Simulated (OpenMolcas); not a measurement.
# A workflow on Si4H10 (SMILES [SiH3][SiH]([SiH3])[SiH3]), part 2 of 3

OpenMolcas 26.06.

## 5. An energy scan at SC-NEVPT2(2,2)/ANO-R1 (sfX2C, RICD fitting, pt2 variant SC-NEVPT2) (run 4)

Input file step4.input:

```
>>> COPY $CurrDir/step2.RasOrb $Project.RasOrb
>>> ForEach K in (1, 2, 3, 4, 5, 6, 7, 8, 9)

&GATEWAY
 Coord
 $CurrDir/point$K.xyz
 Basis
 ANO-R1
 Group
 NoSym
 RICD

&SEWARD

&RASSCF
 FileOrb
 $Project.RasOrb
 Spin
 1
 Nactel
 2 0 0
 Inactive
 32
 Ras2
 2
 OrbListing
 Nothing
 OrbAppear
 Compact

&CASPT2
 SC-NEVPT2
 Frozen
 20
>>> EndDo
```

Run with:

```sh
$ export MOLCAS_MEM=1860
$ pymolcas step4.input > step4.log
```

The program printed:

```text
--- Start Module: gateway ---

                                              &GATEWAY

                       available to each process: 1.9 GB of memory, 1 thread

++    Symmetry information:
      ---------------------

                    Character Table for C1

                             E
                    a        1  x, y, xy, Rz, z, xz, Ry, yz, Rx, I
--

++    Basis set information:
      ----------------------

      Basis set label: SI.ANO-R...4S3P1D.

      Electronic valence basis set:
      ------------------
      Associated Effective Charge  14.000000 au
      Associated Actual Charge     14.000000 au
      Nuclear Model: Finite nucleus - Gaussian distribution
        Gaussian exponent, Xi/bohr**(-2):  4.34677E+08

      Shell  nPrim  nBasis  Cartesian Spherical Contaminant
         s      16       4        X
         p      11       3        X
         d       7       1                 X

      Basis set label: H.ANO-R...2S1P.

      Electronic valence basis set:
      ------------------
      Associated Effective Charge   1.000000 au
      Associated Actual Charge      1.000000 au
      Nuclear Model: Finite nucleus - Gaussian distribution
        Gaussian exponent, Xi/bohr**(-2):  2.12482E+09

      Shell  nPrim  nBasis  Cartesian Spherical Contaminant
         s       7       2        X
         p       4       1        X
--

++    Molecular structure info:
      -------------------------

                    ************************************************
                    **** Cartesian Coordinates / bohr, angstrom ****
                    ************************************************

     Center  Label                x              y              z                     x              y              z
        1      SI1             -2.781526       0.758818      -2.401566             -1.471920       0.401549      -1.270854
        2      SI2             -0.827133      -0.062966       0.961984             -0.437700      -0.033320       0.509060
        3      SI3              2.124052       3.120202       1.778402              1.124000       1.651140       0.941090
[... 10 lines of this table left out ...]
       14      H14             -0.586760      -6.004756       0.028440             -0.310500      -3.177580       0.015050

                    ***************************************
                    *    InterNuclear Distances / bohr    *
                    ***************************************

               1 SI1           2 SI2           3 SI3           4 SI4           5 H5            6 H6
    1 SI1      0.000000
    2 SI2      3.975984        0.000000
    3 SI3      6.863889        4.416853        0.000000
    4 SI4      6.863746        4.416855        7.219424        0.000000
[... 9 lines of this table left out ...]
   14 H14      7.514510        6.019481        9.678623        2.811463        6.957580       10.133524

               7 H7            8 H8            9 H9           10 H10          11 H11          12 H12
    7 H7       0.000000
    8 H8       7.892602        0.000000
    9 H9       6.856891        8.223638        0.000000
   10 H10      9.912385        6.883500        4.567133        0.000000
   11 H11      8.285526        6.883036        4.567153        4.571101        0.000000
   12 H12      9.905712        6.882856        8.577113        7.310051       10.379827        0.000000
   13 H13      6.847665        8.223759        7.206211        8.573582       10.318116        4.567158
   14 H14      8.270149        6.884833       10.318854       10.379840       11.880369        4.571073

              13 H13          14 H14
   13 H13      0.000000
   14 H14      4.567113        0.000000

                    *******************************************
                    *    InterNuclear Distances / angstrom    *
                    *******************************************

               1 SI1           2 SI2           3 SI3           4 SI4           5 H5            6 H6
    1 SI1      0.000000
    2 SI2      2.104000        0.000000
    3 SI3      3.632213        2.337298        0.000000
    4 SI4      3.632138        2.337299        3.820355        0.000000
[... 9 lines of this table left out ...]
   14 H14      3.976507        3.185372        5.121706        1.487762        3.681793        5.362430

               7 H7            8 H8            9 H9           10 H10          11 H11          12 H12
    7 H7       0.000000
    8 H8       4.176585        0.000000
    9 H9       3.628510        4.351762        0.000000
   10 H10      5.245409        3.642592        2.416823        0.000000
   11 H11      4.384512        3.642346        2.416833        2.418923        0.000000
   12 H12      5.241877        3.642251        4.538812        3.868313        5.492768        0.000000
   13 H13      3.623628        4.351826        3.813362        4.536944        5.460112        2.416836
   14 H14      4.376374        3.643297        5.460503        5.492775        6.286820        2.418908

              13 H13          14 H14
   13 H13      0.000000
   14 H14      2.416812        0.000000

                    **************************************
                    *    Valence Bond Angles / degree    *
                    **************************************
                          Atom centers                 Phi
                      5 H5       1 SI1      6 H6       108.77
                      5 H5       1 SI1      7 H7       108.62
                      6 H6       1 SI1      7 H7       108.62
                      9 H9       3 SI3     10 H10      108.62
[... 133 lines left out ...]
                                         RASSCF iterations: Energy and convergence statistics
[... 23 lines left out ...]
      conf/sym  11     Coeff  Weight
[... 24 lines left out ...]
      Final state energy(ies):
[... 114 lines left out ...]
      Spin density orbitals for root   1 are written to the SPDORB.1 file
[... 93 lines left out ...]
      Reference energy:       -1163.9767588477
[... 16 lines left out ...]
      Total energy:           -1164.3734910770
[... 290 lines left out ...]
      Convergence after 13 iterations
[... 16 lines left out ...]
      Natural orbitals and occupation numbers for root  1
[... 23 lines left out ...]
::    RASSCF root number  1 Total energy:  -1163.99999500
[... 123 lines left out ...]
 ###    WARNING: User changed nr of frozen orbitals.                         ###
[... 84 lines left out ...]
      Total energy:           -1164.3938104229
[... 15 lines left out ...]
      Reference weight:           0.84119
[... 296 lines left out ...]
      Note: transformation to natural orbitals
[... 12 lines left out ...]
      *                                                    Final results                                                     *
[... 20 lines left out ...]
      Von Neumann Entropy (Root   1) =  0.09952
[... 168 lines left out ...]
      Imaginary shift                            0.00
[... 40 lines left out ...]
      Reference weight:           0.84097
[... 27 lines left out ...]
::    SC-NEVPT2 Root  1     Total energy:  -1164.38925490
[... 285 lines left out ...]
      printout of CI-coefficients larger than  0.05 for root  1
[... 12 lines left out ...]
++    Final optimization conditions:
[... 51 lines left out ...]
      Dipole Moment (debye):
[... 152 lines left out ...]
 Compute H0 matrices for state    1
[... 29 lines left out ...]
  FINAL SC-NEVPT2 RESULT:
[... 215 lines left out ...]
      Nuclear repulsion energy =  298.85464058
[... 91 lines left out ...]
      energy=   -1163.943116
[... 15 lines left out ...]
      RASSCF energy for state  1                  -1163.94311641
[... 123 lines left out ...]
      Natural orbitals for root   1 are written to the RASORB.1 file
[... 92 lines left out ...]
  FINAL PC-NEVPT2 RESULT:
[... 15 lines left out ...]
      Reference energy:       -1163.9431164145
[... 282 lines left out ...]
                                         RASSCF iterations: Energy and convergence statistics
[... 23 lines left out ...]
      conf/sym  11     Coeff  Weight
[... 24 lines left out ...]
      Final state energy(ies):
[... 114 lines left out ...]
      Spin density orbitals for root   1 are written to the SPDORB.1 file
[... 93 lines left out ...]
      Reference energy:       -1163.9163294910
[... 16 lines left out ...]
      Total energy:           -1164.3001925176
[... 290 lines left out ...]
      Convergence after 10 iterations
[... 16 lines left out ...]
      Natural orbitals and occupation numbers for root  1
[... 23 lines left out ...]
::    RASSCF root number  1 Total energy:  -1163.90479959
[... 122 lines left out ...]
 ###    WARNING: User changed nr of frozen orbitals.                         ###
[... 84 lines left out ...]
      Total energy:           -1164.2868382530
[... 15 lines left out ...]
      Reference weight:           0.84261
[... 296 lines left out ...]
      Note: transformation to natural orbitals
[... 12 lines left out ...]
      *                                                    Final results                                                     *
[... 20 lines left out ...]
      Von Neumann Entropy (Root   1) =  0.99313
[... 167 lines left out ...]
      Imaginary shift                            0.00
[... 40 lines left out ...]
      Reference weight:           0.84295
[... 27 lines left out ...]
::    SC-NEVPT2 Root  1     Total energy:  -1164.28332432
[... 286 lines left out ...]
      printout of CI-coefficients larger than  0.05 for root  1
[... 12 lines left out ...]
++    Final optimization conditions:
[... 51 lines left out ...]
      Dipole Moment (debye):
[... 37 lines left out ...]
++    Natural Bond Order analysis
      ---------------------------
      Based on LoProp computed density
      -------------------------------------------------------------------------------------
      Atom A       Atom B       Bond Order | Atom A       Atom B       Bond Order
        SI1          H5             0.781  |   SI3          H11            0.797
        SI1          H6             0.782  |   SI4          H12            0.794
        SI3          H9             0.796  |   SI4          H13            0.796
        SI3          H10            0.794  |   SI4          H14            0.797
      -------------------------------------------------------------------------------------
      NBO located     12.671 electrons involved in    8 bonds.
      NBO located      0.982 non-bonded electrons on atom SI1
      NBO located      0.999 non-bonded electrons on atom SI1
      NBO located      1.000 non-bonded electrons on atom SI1
      NBO located      1.000 non-bonded electrons on atom SI1
      NBO located      0.992 non-bonded electrons on atom SI1
      NBO located      0.998 non-bonded electrons on atom SI2
      NBO located      1.000 non-bonded electrons on atom SI2
      NBO located      1.000 non-bonded electrons on atom SI2
      NBO located      1.000 non-bonded electrons on atom SI2
      NBO located      0.999 non-bonded electrons on atom SI2
      NBO located      0.974 non-bonded electrons on atom SI3
      NBO located      1.000 non-bonded electrons on atom SI3
      NBO located      0.999 non-bonded electrons on atom SI3
      NBO located      0.992 non-bonded electrons on atom SI3
      NBO located      0.992 non-bonded electrons on atom SI3
      NBO located      0.974 non-bonded electrons on atom SI4
      NBO located      1.000 non-bonded electrons on atom SI4
      NBO located      0.999 non-bonded electrons on atom SI4
      NBO located      0.992 non-bonded electrons on atom SI4
      NBO located      0.992 non-bonded electrons on atom SI4
      The remaining    5.224 electrons are to be considered as diffuse
--

--

      Average orbitals are written to the RASORB file
      Natural orbitals for root   1 are written to the RASORB.1 file
      Spin density orbitals for root   1 are written to the SPDORB.1 file

--- Stop Module: rasscf /rc=_RC_ALL_IS_WELL_ ---
--- Module rasscf spent 4 seconds ---

--- Start Module: caspt2 ---

                                              &CASPT2

                       available to each process: 1.9 GB of memory, 1 thread

 ###############################################################################
 ###    WARNING: User changed nr of frozen orbitals.                         ###
 ###############################################################################

++    Wave function specifications:
      -----------------------------

      Number of closed shell electrons          24
      Number of electrons in active shells       2
      Max number of holes in RAS1 space          0
      Max number of electrons in RAS3 space      0
      Number of inactive orbitals               12
      Number of active orbitals                  2
      Number of secondary orbitals              88
      Spin quantum number                      0.0
      State symmetry                             1
      Number of CSFs                             3
      Number of CASSCF root(s) available         1
      NEVPT2 state passed to geometry opt.       1
      A file JOBMIX will be created
      This is a CASSCF or RASSCF reference function
--

++    Orbital specifications:
      -----------------------

      Symmetry species                           1
                                                 a
      Frozen orbitals                           20
      Inactive orbitals                         12
      Active orbitals                            2
      Secondary orbitals                        88
      Deleted orbitals                           0
      Number of basis functions                122
--

++    NEVPT2 specifications:
      ----------------------

      Type of calculation                        SS-NEVPT2
      Internal contraction for energies          partially and strongly contracted
                                                 (PC-NEVPT2 and SC-NEVPT2)
      Denominator threshold for SC-NEVPT2        1.00E-09
      Fock operator                              state-specific
      0th-order Hamiltonian                      DYALL
      IPEA shift                                 0.00
      Real shift                                 0.00
      Imaginary shift                            0.00
      The input orbitals will be transformed to quasi-canonical
--

--------------------------------------------------------------------------------
 Estimated memory requirements:
  POLY3 :                   250070
  RHS:                      902512
  SIGMA :                   860896
  PRPCTL:                        0
 Available workspace:    232481112

++ NEVPT2 computation for group   1

********************************************************************************
 Multi-State initialization phase begins for group   1
--------------------------------------------------------------------------------
********************************************************************************
 Compute H0 matrices for state    1
--------------------------------------------------------------------------------
--------------------------------------------------------------------------------
 H0 matrices have been computed.

********************************************************************************
  NEVPT2 EQUATION SOLUTION
--------------------------------------------------------------------------------

  Total nr of NEVPT2 parameters:
   Before reduction:      794420
   After  reduction:      777714

 Variance of |WF0>:       0.9062692154
-----------------------------------------------------------------------------------------------------------------------------

  FINAL PC-NEVPT2 RESULT:

      Reference energy:       -1163.9017341259
      E2 (Non-variational):      -0.3810595674
      E2 (Variational):          -0.3810595674
      Total energy:           -1164.2827936933
      Residual norm:              0.0000000000
      Reference weight:           0.84308

      Contributions to the PC-NEVPT2 correlation energy
      Active & Virtual Only:         -0.0000062295
      One Inactive Excited:          -0.0413581592
      Two Inactive Excited:          -0.3396951787

  FINAL SC-NEVPT2 RESULT:

      Reference energy:       -1163.9017341259
      E2 (Non-variational):      -0.3810593617
      E2 (Variational):          -0.3810593617
      Total energy:           -1164.2827934877
      Residual norm:              0.0000000000
      Reference weight:           0.84308

      Contributions to the SC-NEVPT2 correlation energy
      Active & Virtual only:         -0.0000062808
      One Inactive Excited:          -0.0413579000
      Two Inactive Excited:          -0.3396951809

   (Skip denominator check etc. with SC-NEVPT2 wavefunction)

   (Skipping property calculation,
    use PROP keyword to activate)
--

  Total SC-NEVPT2 energies:
::    SC-NEVPT2 Root  1     Total energy:  -1164.28279349

  A NEW JOBIPH FILE NAMED 'JOBMIX' IS PREPARED.
********************************************************************************
--- Stop Module: caspt2 /rc=_RC_ALL_IS_WELL_ ---
--- Module caspt2 spent 1 second ---

>>> END FOREACH

.##################.
.# Happy landing! #.
.##################.

    Timing: Wall=130.85 User=125.39 System=5.34
```

Wall time 2.2 min (1 thread of Arm Neoverse V2, shared host); peak memory 0.12 GiB.

The scan, from its lowest point:

```tsv
Si2–Si1 (Å)	energy (kJ/mol)
2.104	53.3
2.337	0.0
2.571	11.9
2.922	74.9
3.389	168.0
3.973	245.7
4.675	280.9
5.610	290.0
7.012	291.4
```

[end of part 2 of 3]
